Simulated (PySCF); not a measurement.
# CH8BNSi (SMILES BN(C)[SiH3]) at 6 levels

Aim: a comparison of 6 runs (B2PLYP/6-31G*, B3LYP/6-31G*, BHLYP/6-31G*, BLYP/6-31G*, M06-2X/6-31G*, CCSD(T)/6-31G*) of CH8BNSi. The job is set up through a Python script.

Program for the calculation: PySCF 2.14.0.

2 further runs of the same task are left out: 2 set aside as unsound or not needed.

**1. The molecule**

CH8BNSi: 12 atoms, total charge 0, spin state singlet. SMILES: `BN(C)[SiH3]`. The coordinates come from a PBE0-D4/def2-TZVP relaxation.

Bond lengths: B1–N2 1.396 Å, N2–C3 1.458 Å, N2–Si4 1.751 Å, B1–H5 1.197 Å, B1–H6 1.200 Å, C3–H7 1.090 Å, C3–H8 1.095 Å, C3–H9 1.095 Å, Si4–H10 1.488 Å, Si4–H11 1.479 Å, Si4–H12 1.488 Å. Some angles: B1–N2–C3 121.9°, B1–N2–Si4 122.4°, C3–N2–Si4 115.8°, N2–B1–H5 119.3°, N2–B1–H6 119.3°, N2–C3–H7 109.8°, N2–C3–H8 111.1°, N2–C3–H9 111.1°, N2–Si4–H10 109.3°, N2–Si4–H11 109.3°.

**2. The energy at B2PLYP/6-31G(d) (spherical functions) (run 1)**

The input, start.xyz:

```xyz
12

B      0.889800     0.833600     1.104200
N      0.070800     0.136300     0.215000
C     -1.362600    -0.009500     0.440600
Si     0.692900    -0.617800    -1.237300
H      2.061000     0.924100     0.872700
H      0.404800     1.328800     2.083400
H     -1.643400     0.494400     1.365400
H     -1.938000     0.428000    -0.381600
H     -1.644100    -1.064500     0.520900
H      0.397600    -2.076100    -1.200500
H      2.150200    -0.383200    -1.324900
H     -0.002200    -0.049200    -2.424100
```

The input, calc.py:

```python
from pyscf import gto, dft, mp

mol = gto.M(
    atom='start.xyz',
    max_memory=1860,
    verbose=3,
    basis='6-31g*',
)

mf = dft.RKS(mol, xc='0.53*HF + 0.47*B88, 0.73*LYP')
mf.grids.level = 5
mf.conv_tol = 1e-10
mf.kernel()
if not mf.converged:
    mf = mf.newton().run(mf.mo_coeff, mf.mo_occ)

pt = mp.MP2(mf, frozen=8).run()
e_final = mf.e_tot + 0.27 * pt.e_corr
print('PT2 part  %.8f' % (0.27 * pt.e_corr))
print('Final energy', e_final)
```

On the command line:

```sh
$ OMP_NUM_THREADS=1 python calc.py
```

What it wrote:

```text
converged SCF energy = -411.582086686734
E(RMP2) = -412.13388759501  E_corr = -0.551800908276653
E(SCS-RMP2) = -412.136405283029  E_corr = -0.554318596295515
PT2 part  -0.14898625
Final energy -411.73107293196847
```

It took 17 s on 1 thread of Arm Neoverse V2, shared host; peak memory 0.39 GiB.

**3. The energy at B3LYP/6-31G(d) (spherical functions) (run 2)**

The input, input.py:

```python
# BN(C)[SiH3]
from pyscf import gto, dft

mol = gto.M(
    atom='''
B      0.889800     0.833600     1.104200
N      0.070800     0.136300     0.215000
C     -1.362600    -0.009500     0.440600
Si     0.692900    -0.617800    -1.237300
H      2.061000     0.924100     0.872700
H      0.404800     1.328800     2.083400
H     -1.643400     0.494400     1.365400
H     -1.938000     0.428000    -0.381600
H     -1.644100    -1.064500     0.520900
H      0.397600    -2.076100    -1.200500
H      2.150200    -0.383200    -1.324900
H     -0.002200    -0.049200    -2.424100
''',
    charge=0,
    basis='6-31g*',
    max_memory=1860,
    spin=0,
    verbose=4,
)

myscf = dft.RKS(mol)
myscf.xc = 'b3lyp'
myscf.grids.level = 5
myscf.conv_tol = 1e-10
myscf.kernel()
if not myscf.converged:
    myscf = myscf.newton().run(myscf.mo_coeff, myscf.mo_occ)

e_tot = myscf.e_tot
print('Final energy', e_tot)
```

On the command line:

```sh
$ OMP_NUM_THREADS=1 python input.py
```

What it wrote:

```text
PySCF version 2.14.0

[... 80 lines left out ...]
converged SCF energy = -412.051866596395
Final energy -412.05186659639526
```

It took 19 s on 1 thread of Arm Neoverse V2, shared host; peak memory 0.39 GiB.

**4. A single-point energy at BHLYP/6-31G(d) (spherical functions) (run 3)**

The input, calc.py:

```python
# BN(C)[SiH3]
from pyscf import gto, dft

mol = gto.M(
    atom=[
    ('B', (0.889800, 0.833600, 1.104200)),
    ('N', (0.070800, 0.136300, 0.215000)),
    ('C', (-1.362600, -0.009500, 0.440600)),
    ('Si', (0.692900, -0.617800, -1.237300)),
    ('H', (2.061000, 0.924100, 0.872700)),
    ('H', (0.404800, 1.328800, 2.083400)),
    ('H', (-1.643400, 0.494400, 1.365400)),
    ('H', (-1.938000, 0.428000, -0.381600)),
    ('H', (-1.644100, -1.064500, 0.520900)),
    ('H', (0.397600, -2.076100, -1.200500)),
    ('H', (2.150200, -0.383200, -1.324900)),
    ('H', (-0.002200, -0.049200, -2.424100)),
],
    verbose=4,
    basis='6-31g*',
    max_memory=1860,
    spin=0,
)

calc0 = dft.RKS(mol, xc='bhandhlyp')
calc0.grids.level = 5
calc0.conv_tol = 1e-10
calc0.kernel()
if not calc0.converged:
    calc0 = calc0.newton().run(calc0.mo_coeff, calc0.mo_occ)

e_tot = calc0.e_tot
print('Final energy', e_tot)
```

On the command line:

```sh
$ OMP_NUM_THREADS=1 python calc.py
```

What it wrote:

```text
PySCF version 2.14.0

[... 78 lines left out ...]
converged SCF energy = -411.951076550171
Final energy -411.95107655017057
```

It took 17 s on 1 thread of Arm Neoverse V2, shared host; peak memory 0.4 GiB.

Runs 4 to 5 aren't shown in full; the table further down has their settings and results.

**5. The energy at CCSD(T)/6-31G(d) (spherical functions) (run 6)**

The input, input.py:

```python
from pyscf import gto, scf, cc

molecule = gto.Mole()
molecule.atom = '''
B      1.681478     1.575276     2.086636
N      0.133793     0.257570     0.406291
C     -2.574941    -0.017952     0.832613
Si     1.309391    -1.167473    -2.338158
H      3.894726     1.746296     1.649164
H      0.764961     2.511068     3.937055
H     -3.105576     0.934281     2.580232
H     -3.662289     0.808803    -0.721119
H     -3.106899    -2.011613     0.984358
H      0.751355    -3.923260    -2.268616
H      4.063289    -0.724143    -2.503698
H     -0.004157    -0.092975    -4.580885
'''
molecule.unit = 'bohr'
molecule.basis = '6-31g*'
molecule.charge = 0
molecule.max_memory = 1860
molecule.spin = 0
molecule.verbose = 3
molecule.build()

calc0 = scf.RHF(molecule)
calc0.conv_tol = 1e-10
calc0.kernel()
if not calc0.converged:
    calc0 = calc0.newton().run(calc0.mo_coeff, calc0.mo_occ)

mycc = cc.CCSD(calc0, frozen=8)
mycc.kernel()
e_t = mycc.ccsd_t()
energy = mycc.e_tot + e_t
print(f'total energy: {energy:.8f} hartree')
```

On the command line:

```sh
$ OMP_NUM_THREADS=1 python input.py
```

What it wrote:

```text
converged SCF energy = -410.607946175955
E(CCSD) = -411.1055809376001  E_corr = -0.4976347616452036
CCSD(T) correction = -0.0141299161670964
total energy: -411.11971085 hartree
```

Wall time 14 s (1 thread of Arm Neoverse V2, shared host); peak memory 0.29 GiB.

**6. All runs side by side**

```
run                                 level  frozen core orbitals  integration grid  energy (Eh)  dipole moment (D) of the reference  HOMO energy (eV)  LUMO energy (eV)  wall time
  1   B2PLYP/6-31G* (spherical functions)                     8                 5  -411.731073                                1.43             -8.91              1.98       17 s
  2    B3LYP/6-31G* (spherical functions)                     –                 5  -412.051867                                1.56             -7.56              0.31       19 s
  3    BHLYP/6-31G* (spherical functions)                     –                 5  -411.951077                                1.44             -8.97              1.65       17 s
  4     BLYP/6-31G* (spherical functions)                     –                 5  -411.939262                                1.63             -6.37             -0.34       18 s
  5   M06-2X/6-31G* (spherical functions)                     –                 5  -411.935304                                1.48             -9.07              1.51       35 s
  6  CCSD(T)/6-31G* (spherical functions)                     8                 –  -411.119711                                1.27            -10.89              4.04       14 s
```

**7. Results**

| quantity | value |
| --- | --- |
| run 6: total energy | -411.11971 Eh |
| run 6: dipole moment (Hartree–Fock density) | 1.27 D |
| run 6: HOMO energy (Hartree–Fock orbitals) | -10.89 eV |
| run 6: LUMO energy (Hartree–Fock orbitals) | 4.04 eV |
| run 6: HOMO–LUMO gap (Hartree–Fock orbitals) | 14.93 eV |
| run 6: correlation energy (8 core orbitals frozen) | -511.8 mEh |
| run 6: (T) correction | -14.13 mEh |
| run 6: T1 diagnostic | 0.014 |

What this shows: Over runs 1, 2, 3, 4, 5 the dipole moment (its size) runs from 1.43 D (B2PLYP/6-31G*) to 1.63 D (BLYP/6-31G*). A double hybrid's value is that of its SCF part. Over runs 1, 2, 3, 4, 5 the HOMO–LUMO gap runs from 6.04 eV (BLYP/6-31G*) to 10.89 eV (B2PLYP/6-31G*). Totals of different functionals can't be ranked against each other. All runs together took 2 min, the longest 35 s.
